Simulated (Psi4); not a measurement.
# SnH2F (SMILES [F][SnH2]): UHSE06/def2-TZVPP (core potential)

Aim: the vertical doublet–quartet gap of SnH2F at UHSE06/def2-TZVPP (core potential), from 2 runs. The job is set up through a Python script.

The results are computed with Psi4 1.11.

1 further run of the same task is left out (set aside as unsound or not needed).

**1. The molecule**

SnH2F has 4 atoms, charge 0, and is taken as a doublet. SMILES: `[F][SnH2]`. Geometry: relaxed at PBE0-D4/def2-TZVP.

Bond lengths: F1–Sn2 1.932 Å, Sn2–H3 1.726 Å, Sn2–H4 1.726 Å. Angles: F1–Sn2–H3 103.3°, F1–Sn2–H4 103.3°, H3–Sn2–H4 113.3°.

**2. Energy and gradient at UHSE06/def2-TZVPP (core potential)**

fh2sn.xyz reads:

```xyz
4
FH2Sn
F     -1.552600    -0.190000     0.640700
Sn     0.028300    -0.242200    -0.468300
H      1.184100    -1.054400     0.524100
H      0.395700     1.426200    -0.716700
```

run.py reads:

```python
import psi4

psi4.set_memory('2200 MB')
psi4.set_num_threads(1)
psi4.core.set_output_file('output.dat', False)

with open('fh2sn.xyz') as f:
    atoms = ''.join(f.readlines()[2:])
molecule = psi4.geometry('0 2\n' + atoms + 'symmetry c1\nno_reorient\nno_com')

psi4.set_options({
    'basis': 'def2-TZVPP',
    'reference': 'uks',
    'puream': True,
    'e_convergence': 1e-09,
    'd_convergence': 1e-08,
    'scf_type': 'pk',
    'dft_radial_points': 99,
    'dft_spherical_points': 590,
    'maxiter': 100,
})

energy_value, wavefunction = psi4.gradient('hse06', return_wfn=True)
print('gradient / Eh bohr^-1')
print(energy_value.np.round(6))
print(f'energy = {wavefunction.energy():.10f} Eh')
for k, v in sorted(psi4.core.scalar_variables().items()):
    print(f'{k:45s} {v:18.10f}')
```

Started as:

```bash
python run.py
```

output.dat:

```text
[...]
    !!!  WARNING: ECP capability is in beta. Please check occupations closely.  !!!
[...]
  Running in c1 symmetry.
[...]
  Nuclear repulsion =   71.224961374238049
[...]
  Multiplicity = 2
[...]
  Nalpha       = 17
  Nbeta        = 16
[...]
    Number of basis functions: 109
[...]
 WARNING: Atomic UHF is not converging! Try casting from a smaller basis or call Rob at CCMST.
   -------------------------
[...]
   @UKS iter   1:  -315.09097632619068   -1.24732e+00   6.66592e-03 ADIIS/DIIS
[...]
   @UKS iter  12:  -315.28798380074142   -2.21689e-11   6.28610e-09 DIIS
[...]
   @S^2 Observed:                7.523965782E-01
[...]
    Orbital Energies [Eh]
    ---------------------
    Alpha Occupied:
       1A    -24.699504     2A     -5.153739     3A     -3.488564
       4A     -3.485664     5A     -3.482456     6A     -1.148987
       7A     -1.051594     8A     -1.051525     9A     -1.048112
      10A     -1.046925    11A     -1.032297    12A     -0.524580
      13A     -0.397997    14A     -0.390802    15A     -0.381752
      16A     -0.335493    17A     -0.232066
    Alpha Virtual:
      18A     -0.048737    19A     -0.001279    20A      0.015707
      21A      0.077965    22A      0.080531    23A      0.111588
      24A      0.144045    25A      0.171383    26A      0.172460
[...]
  @UKS Final Energy:  -315.28798380074142
   => Energetics <=
    Nuclear Repulsion Energy =             71.2249613742380490
    One-Electron Energy =                -659.2995451710884254
    Two-Electron Energy =                 295.5119316272983951
    DFT Exchange-Correlation Energy =     -22.7253316311894729
    Empirical Dispersion Energy =           0.0000000000000000
    VV10 Nonlocal Energy =                  0.0000000000000000
    Total Energy =                       -315.2879838007414151
[...]
 Multipole Moments:
 ------------------------------------------------------------------------------------
     Multipole            Electronic (a.u.)      Nuclear  (a.u.)        Total (a.u.)
 ------------------------------------------------------------------------------------
 L = 1.  Multiply by 2.5417464519 to convert [e a0] to [Debye]
 Dipole X            :         23.0603599          -22.2439662            0.8163937
 Dipole Y            :         12.5187907          -12.5980482           -0.0792575
 Dipole Z            :          8.2589515           -8.9363259           -0.6773744
 Magnitude           :                                                    1.0637746
[...]
  -Total Gradient:
     Atom            X                  Y                   Z
    ------   -----------------  -----------------  -----------------
       1        0.000860493761    -0.000063763647    -0.000671109896
       2       -0.000525567791     0.000330403062     0.000968431300
       3       -0.000300015997     0.000261132825    -0.000351733623
       4       -0.000050559356    -0.000538411033     0.000043091510
[...]
```

The script printed:

```text
gradient / Eh bohr^-1
[[ 8.60e-04 -6.40e-05 -6.71e-04]
 [-5.26e-04  3.30e-04  9.68e-04]
 [-3.00e-04  2.61e-04 -3.52e-04]
 [-5.10e-05 -5.38e-04  4.30e-05]]
energy = -315.2879838007 Eh
CURRENT ENERGY                                   -315.2879838007
CURRENT REFERENCE ENERGY                         -315.2879838007
DD SOLVATION ENERGY                                 0.0000000000
DFT FUNCTIONAL TOTAL ENERGY                      -315.2879838007
DFT TOTAL ENERGY                                 -315.2879838007
DFT VV10 ENERGY                                     0.0000000000
DFT XC ENERGY                                     -22.7253316312
GRID ELECTRONS ALPHA                               17.0000001643
GRID ELECTRONS BETA                                16.0000001778
GRID ELECTRONS TOTAL                               33.0000003421
NUCLEAR REPULSION ENERGY                           71.2249613742
ONE-ELECTRON ENERGY                              -659.2995451711
PCM POLARIZATION ENERGY                             0.0000000000
PE ENERGY                                           0.0000000000
SCF ITERATION ENERGY                             -315.2879838007
SCF ITERATIONS                                     12.0000000000
SCF TOTAL ENERGY                                 -315.2879838007
TWO-ELECTRON ENERGY                               295.5119316273
XC GRID RADIAL POINTS                              99.0000000000
XC GRID SPHERICAL POINTS                          590.0000000000
XC GRID TOTAL POINTS                           224521.0000000000
```

Run time: 30 s. Hardware: 1 thread of AMD EPYC 9R45 (Zen 5), shared host; peak memory 0.9 GiB.

**3. The quartet: the energy at UHSE06/def2-TZVPP (core potential)**

run.py reads:

```python
import psi4

psi4.set_memory('2200 MB')
psi4.set_num_threads(1)
psi4.set_output_file('output.dat', False)

molecule = psi4.geometry("""
0 4
F     -1.552600    -0.190000     0.640700
Sn     0.028300    -0.242200    -0.468300
H      1.184100    -1.054400     0.524100
H      0.395700     1.426200    -0.716700
units angstrom
symmetry c1
""")

psi4.set_options({
    'basis': 'def2-TZVPP',
    'reference': 'uks',
    'puream': True,
    'e_convergence': 1e-09,
    'd_convergence': 1e-08,
    'scf_type': 'pk',
    'dft_radial_points': 99,
    'dft_spherical_points': 590,
    'maxiter': 100,
})

energy_value, wavefunction = psi4.energy("hse06", return_wfn=True)
psi4.oeprop(wavefunction, "LOWDIN_CHARGES", "DIPOLE", "MAYER_INDICES")
print('E =', round(energy_value, 9))
```

Started as:

```bash
python run.py
```

output.dat:

```text
[...]
    !!!  WARNING: ECP capability is in beta. Please check occupations closely.  !!!
[...]
  Running in c1 symmetry.
[...]
  Nuclear repulsion =   71.224961374238049
[...]
  Multiplicity = 4
[...]
  Nalpha       = 18
  Nbeta        = 15
[...]
    Number of basis functions: 109
[...]
 WARNING: Atomic UHF is not converging! Try casting from a smaller basis or call Rob at CCMST.
   -------------------------
[...]
   @UKS iter   1:  -314.80708068636920   -9.73966e-01   7.16590e-03 ADIIS/DIIS
[...]
   @UKS iter  17:  -315.05766899152724   -1.49498e-11   5.53082e-09 DIIS
[...]
   @S^2 Observed:                3.763382168E+00
[...]
    Orbital Energies [Eh]
    ---------------------
    Alpha Occupied:
       1A    -24.736060     2A     -5.170009     3A     -3.505057
       4A     -3.503754     5A     -3.496597     6A     -1.183252
       7A     -1.075197     8A     -1.070974     9A     -1.063760
      10A     -1.061868    11A     -1.049431    12A     -0.573869
      13A     -0.451415    14A     -0.441640    15A     -0.410457
      16A     -0.409175    17A     -0.261258    18A     -0.102990
    Alpha Virtual:
      19A     -0.042669    20A     -0.014263    21A      0.054756
      22A      0.064493    23A      0.092782    24A      0.120521
      25A      0.133523    26A      0.144225    27A      0.168738
[...]
  @UKS Final Energy:  -315.05766899152724
   => Energetics <=
    Nuclear Repulsion Energy =             71.2249613742380490
    One-Electron Energy =                -658.4201623664731642
    Two-Electron Energy =                 294.8043668583731005
    DFT Exchange-Correlation Energy =     -22.6668348576652683
    Empirical Dispersion Energy =           0.0000000000000000
    VV10 Nonlocal Energy =                  0.0000000000000000
    Total Energy =                       -315.0576689915272368
[...]
 Multipole Moments:
 ------------------------------------------------------------------------------------
     Multipole            Electronic (a.u.)      Nuclear  (a.u.)        Total (a.u.)
 ------------------------------------------------------------------------------------
 L = 1.  Multiply by 2.5417464519 to convert [e a0] to [Debye]
 Dipole X            :         12.0914602          -11.3966557            0.6948045
 Dipole Y            :         -1.5212998            1.6850364            0.1637366
 Dipole Z            :        -10.7255203           10.6115281           -0.1139922
 Magnitude           :                                                    0.7228811
[...]
```

The script printed:

```text
E = -315.057668992
```

Run time: 26 s. Hardware: 1 thread of AMD EPYC 9R45 (Zen 5), shared host; peak memory 0.91 GiB.

**4. Summary of results**

At UHSE06/def2-TZVPP (core potential):

```
                                        quantity          value
                           doublet: total energy  -315.28798 Eh
                          doublet: dipole moment         2.70 D
     doublet: HOMO energy (highest over α and β)       -6.31 eV
      doublet: LUMO energy (lowest over α and β)       -4.02 eV
                                   doublet: ⟨S²⟩          0.752
               doublet: largest force on an atom     0.059 eV/Å
                           quartet: total energy  -315.05767 Eh
                          quartet: dipole moment         1.84 D
     quartet: HOMO energy (highest over α and β)       -2.80 eV
                                   quartet: ⟨S²⟩          3.763
vertical energy of the quartet above the doublet       6.267 eV
```

In words: At this shape the quartet lies 6.27 eV (605 kJ/mol) above the doublet.
